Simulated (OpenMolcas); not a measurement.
# CH3BN2 (SMILES B1N=CN1) at SSB-D (no dispersion term)/6-31G(d,p) (Cartesian functions, C-PCM heptane), part 2 of 2

OpenMolcas 26.06. Earlier steps stand in the parts before.

### Step 3. The doublet cation

run.input

```
&GATEWAY
Coord
7
angstrom
B       -0.460390       0.685860      -0.526860
N       -1.144840       0.337180       0.708650
C       -0.086300      -0.419810       0.740320
N        0.864650       0.228820      -0.016640
H       -0.825470       0.816370      -1.617780
H        0.019030      -1.399690       1.185300
H        1.633310      -0.248730      -0.473000
Basis = 6-31G**
Group = NoSym
RF-Input
PCM-Model
Solvent=heptane
Conductor
End of RF-Input
&SEWARD
&SCF
UHF
Charge = 1
Spin = 2
KSDFT = SSBD
PrOrbitals = 1 2
```

Command:

```
export MOLCAS_MEM=1860
pymolcas run.input > run.log
```

What it wrote:

```text
--- Start Module: gateway ---

                                              &GATEWAY

                       available to each process: 1.9 GB of memory, 1 thread

++    Symmetry information:
      ---------------------

                    Character Table for C1

                             E
                    a        1  x, y, xy, Rz, z, xz, Ry, yz, Rx, I
--

++    Basis set information:
      ----------------------

      Basis set label: B.6-31G**.........

      Electronic valence basis set:
      ------------------
      Associated Effective Charge   5.000000 au
      Associated Actual Charge      5.000000 au
      Nuclear Model: Point charge

      Shell  nPrim  nBasis  Cartesian Spherical Contaminant
         s      10       3        X
         p       4       2        X
         d       1       1        X

      Basis set label: N.6-31G**.........

      Electronic valence basis set:
      ------------------
      Associated Effective Charge   7.000000 au
      Associated Actual Charge      7.000000 au
      Nuclear Model: Point charge

      Shell  nPrim  nBasis  Cartesian Spherical Contaminant
         s      10       3        X
         p       4       2        X
         d       1       1        X

      Basis set label: C.6-31G**.........

      Electronic valence basis set:
      ------------------
      Associated Effective Charge   6.000000 au
      Associated Actual Charge      6.000000 au
      Nuclear Model: Point charge

      Shell  nPrim  nBasis  Cartesian Spherical Contaminant
         s      10       3        X
         p       4       2        X
         d       1       1        X

      Basis set label: N.6-31G**.........

      Electronic valence basis set:
      ------------------
      Associated Effective Charge   7.000000 au
      Associated Actual Charge      7.000000 au
      Nuclear Model: Point charge

      Shell  nPrim  nBasis  Cartesian Spherical Contaminant
         s      10       3        X
         p       4       2        X
         d       1       1        X

      Basis set label: H.6-31G**.........

      Electronic valence basis set:
      ------------------
      Associated Effective Charge   1.000000 au
      Associated Actual Charge      1.000000 au
      Nuclear Model: Point charge

      Shell  nPrim  nBasis  Cartesian Spherical Contaminant
         s       4       2        X
         p       1       1        X
--

++    Molecular structure info:
      -------------------------

                    ************************************************
                    **** Cartesian Coordinates / bohr, angstrom ****
                    ************************************************

     Center  Label                x              y              z                     x              y              z
        1      B1              -0.870011       1.296088      -0.995621             -0.460390       0.685860      -0.526860
        2      N2              -2.163434       0.637178       1.339154             -1.144840       0.337180       0.708650
        3      C3              -0.163083      -0.793326       1.399002             -0.086300      -0.419810       0.740320
        4      N4               1.633952       0.432407      -0.031445              0.864650       0.228820      -0.016640
        5      H5              -1.559912       1.542716      -3.057161             -0.825470       0.816370      -1.617780
        6      H6               0.035961      -2.645031       2.239892              0.019030      -1.399690       1.185300
        7      H7               3.086509      -0.470032      -0.893840              1.633310      -0.248730      -0.473000

                    ***************************************
                    *    InterNuclear Distances / bohr    *
                    ***************************************

               1 B1            2 N2            3 C3            4 N4            5 H5            6 H6
    1 B1       0.000000
    2 N2       2.749233        0.000000
    3 C3       3.255705        2.459944        0.000000
    4 N4       2.818760        4.042352        2.603447        0.000000
    5 H5       2.187861        4.528999        5.221648        4.537456        0.000000
    6 H6       5.178972        4.052353        2.043410        4.145259        6.938502        0.000000
    7 H7       4.334003        5.811547        3.990175        1.915214        5.506390        4.884336

               7 H7
    7 H7       0.000000

                    *******************************************
                    *    InterNuclear Distances / angstrom    *
                    *******************************************

               1 B1            2 N2            3 C3            4 N4            5 H5            6 H6
    1 B1       0.000000
    2 N2       1.454831        0.000000
    3 C3       1.722845        1.301746        0.000000
    4 N4       1.491624        2.139121        1.377685        0.000000
    5 H5       1.157766        2.396643        2.763177        2.401118        0.000000
    6 H6       2.740594        2.144413        1.081326        2.193576        3.671697        0.000000
    7 H7       2.293456        3.075338        2.111509        1.013487        2.913856        2.584679

               7 H7
    7 H7       0.000000

[... 66 lines left out ...]
 ###    WARNING:  Find_Functional: Dispersion corrections are                ###
[... 20 lines left out ...]
      Nuclear repulsion energy =  101.57765535
[... 72 lines left out ...]
++ Convergence information
                               UHF SSBD       iterations: Energy and convergence statistics
[... 25 lines left out ...]
       Convergence after  19 Iterations
[... 3 lines left out ...]
 *                                             SCF/KS-DFT Program, Final results                                             *
 *                                                       Final Results                                                       *
[... 177 lines left out ...]
      Title: Natural orbitals
[... 20 lines left out ...]
  Index Energy  Occupation Coefficients ...

    1  -14.3917    2.0000         46 N4     1s     ( 1.000),

    2  -14.3528    2.0000         16 N2     1s     ( 0.998),
[... 13 lines of this table left out ...]
                                  34 C3     2px    (-0.192),    38 C3     2pz    (-0.162),    47 N4     2s     ( 0.225),    48 N4     *s     ( 0.179),
                                  71 H7     1s     ( 0.137),

    9   -0.7745    1.9999          4 B1     2px    ( 0.203),    19 N2     2px    (-0.176),    23 N2     2pz    ( 0.193),    34 C3     2px    ( 0.272),
                                  47 N4     2s     ( 0.279),    48 N4     *s     ( 0.308),    49 N4     2px    (-0.327),    50 N4     *px    (-0.184),

[... 28 lines of this table left out ...]
                                  34 C3     2px    ( 0.438),    35 C3     *px    ( 0.412),    39 C3     *pz    (-0.292),    51 N4     2py    ( 0.422),
                                  53 N4     2pz    (-0.420),

   19    0.5722    0.0001          4 B1     2px    ( 0.381),    33 C3     *s     ( 0.530),    34 C3     2px    ( 0.455),    47 N4     2s     (-0.608),
                                  49 N4     2px    ( 0.530),

   20    0.5872    0.0001         18 N2     *s     ( 0.341),    19 N2     2px    ( 0.561),    21 N2     2py    (-0.329),    32 C3     2s     (-0.410),
                                  34 C3     2px    ( 0.372),    47 N4     2s     ( 0.434),    48 N4     *s     ( 0.303),    62 H5     *s     (-0.312),
                                  72 H7     *s     (-0.301),

   21    0.9094    0.0000         19 N2     2px    ( 0.447),    33 C3     *s     ( 0.303),    48 N4     *s     ( 0.362),    49 N4     2px    (-0.602),
                                  57 N4     *101   (-0.364),    59 N4     *011   (-0.336),

[... 20 lines of this table left out ...]
   31    0.5487    0.0000          5 B1     *px    (-1.065),    18 N2     *s     (-1.639),    35 C3     *px    (-0.988),    48 N4     *s     ( 0.901),
                                  50 N4     *px    (-0.869),

   32    0.5899    0.0000          3 B1     *s     (-1.394),     9 B1     *pz    (-1.888),    18 N2     *s     ( 2.118),

   33    0.4695    0.0000          3 B1     *s     (-2.442),    33 C3     *s     ( 1.298),    62 H5     *s     ( 1.524),

   34    0.6129    0.0000         18 N2     *s     (-2.734),    33 C3     *s     ( 4.205),    37 C3     *py    ( 2.270),

   35    0.5200    0.0000          5 B1     *px    (-1.214),    18 N2     *s     ( 1.293),    33 C3     *s     (-1.657),    35 C3     *px    ( 2.162),
                                  37 C3     *py    (-1.349),

   36    0.5094    0.0000          9 B1     *pz    (-2.113),    18 N2     *s     ( 1.212),    48 N4     *s     ( 1.918),    50 N4     *px    (-1.121),
                                  62 H5     *s     (-1.653),

   37    0.5277    0.0000          2 B1     2s     ( 0.719),     3 B1     *s     (-0.648),     7 B1     *py    ( 0.951),     9 B1     *pz    (-1.108),
                                  18 N2     *s     ( 0.821),    33 C3     *s     (-0.728),    48 N4     *s     ( 0.988),    54 N4     *pz    ( 0.691),
                                  62 H5     *s     (-1.267),

   38    0.5969    0.0000          9 B1     *pz    ( 1.615),    33 C3     *s     (-0.983),    62 H5     *s     ( 1.022),

   39    0.5638    0.0000          3 B1     *s     (-0.983),     9 B1     *pz    ( 1.489),    33 C3     *s     ( 0.897),    37 C3     *py    ( 0.756),
[... 18 lines of this table left out ...]
   47    1.6652    0.0000          9 B1     *pz    ( 1.197),    18 N2     *s     (-1.502),    33 C3     *s     ( 1.342),    48 N4     *s     (-2.129),
                                  62 H5     *s     ( 1.225),

   48    0.8954    0.0000         18 N2     *s     (-2.375),    33 C3     *s     ( 1.779),    37 C3     *py    ( 2.185),

   49    0.9460    0.0000          3 B1     *s     ( 1.664),    37 C3     *py    (-0.848),    62 H5     *s     (-1.519),    67 H6     *s     (-0.970),

   50    0.9907    0.0000         33 C3     *s     ( 2.886),

   51    1.4809    0.0000         33 C3     *s     ( 1.099),    37 C3     *py    ( 0.915),    39 C3     *pz    (-0.774),    50 N4     *px    ( 0.787),
                                  52 N4     *py    (-0.736),

   52    1.1794    0.0000          3 B1     *s     (-1.545),    33 C3     *s     ( 1.495),    37 C3     *py    (-1.838),    48 N4     *s     ( 1.258),
                                  67 H6     *s     (-1.504),

   53    1.4445    0.0000          3 B1     *s     (-1.530),    48 N4     *s     ( 1.738),    50 N4     *px    (-1.129),    62 H5     *s     ( 1.134),

   54    2.0031    0.0000          3 B1     *s     ( 0.847),    37 C3     *py    ( 0.831),    48 N4     *s     (-1.195),    50 N4     *px    ( 0.802),
[... 26 lines of this table left out ...]
   67    1.3669    0.0000         12 B1     *101   ( 0.522),    35 C3     *px    (-0.635),    37 C3     *py    ( 0.880),    50 N4     *px    ( 0.641),
                                  67 H6     *s     ( 0.803),

   68    1.7053    0.0000         18 N2     *s     ( 1.716),    48 N4     *s     (-1.298),

   69    2.5505    0.0000         48 N4     *s     (-2.915),
[... 10 lines of this table left out ...]
                                  52 N4     *py    (-0.654),    54 N4     *pz    ( 0.681),

--

++    Molecular properties:
      ---------------------

      Charge (e):
                      =    1.0000
      Dipole Moment (debye):
      Origin of the operator (angstrom)=   -0.1701    0.1777    0.2195
                   X=  2.7533E+00               Y= -2.2319E+00               Z= -1.2443E+00           Total=  3.7564E+00
      Center of Charge (angstrom)
                     X=    0.40307706               Y=   -0.28701560               Z=   -0.03957087
      Quadrupole Moment (debye*angstrom):
      Origin of the operator (angstrom)=   -0.1701    0.1777    0.2195
                  XX= -1.6462E+01              XY= -1.9441E+00              XZ= -4.6627E-01              YY= -1.6099E+01
                  YZ= -2.5180E+00              ZZ= -1.7367E+01
      In traceless form (debye*angstrom)
                  XX=  2.7089E-01              XY= -2.9162E+00              XZ= -6.9940E-01              YY=  8.1552E-01
                  YZ= -3.7770E+00              ZZ= -1.0864E+00
--

--- Stop Module: scf /rc=_RC_ALL_IS_WELL_ ---
--- Module scf spent 10 seconds ---

.##################.
.# Happy landing! #.
.##################.

    Timing: Wall=11.91 User=10.39 System=1.50
```

Run time: 12 s. Hardware: 1 thread of Intel Xeon 6975P-C (Granite Rapids), shared host; peak memory 0.43 GiB.

Atomic charges (e):

```
atom  Mulliken
  B1    +0.404
  N2    -0.167
  C3    +0.300
  N4    -0.328
  H5    +0.112
  H6    +0.289
  H7    +0.389
```

### Step 4. Outcome

The summary covers parts 1 to 2.

Level: SSB-D (no dispersion term)/6-31G** (Cartesian functions, C-PCM heptane).

```
                                          quantity          value
                      singlet CH3BN2: total energy  -175.69387 Eh
                     singlet CH3BN2: dipole moment         3.73 D
                       singlet CH3BN2: HOMO energy       -5.70 eV
                       singlet CH3BN2: LUMO energy       -1.34 eV
                     singlet CH3BN2: HOMO–LUMO gap        4.36 eV
                      doublet cation: total energy  -175.39431 Eh
doublet cation: HOMO energy (highest over α and β)      -11.85 eV
 doublet cation: LUMO energy (lowest over α and β)      -10.53 eV
                              doublet cation: ⟨S²⟩          0.760
vertical ionisation energy (to the doublet cation)       8.151 eV
```

**Reading.** The vertical ionisation energy comes to 8.15 eV (188 kcal/mol). The negative HOMO energy of the first species, 5.70 eV, lies 2.45 eV below that difference. Mulliken charges (singlet CH3BN2) run from -0.50 on N4 to +0.29 on B1. Mulliken charges (doublet cation) run from -0.33 on N4 to +0.40 on B1; they depend strongly on the basis.
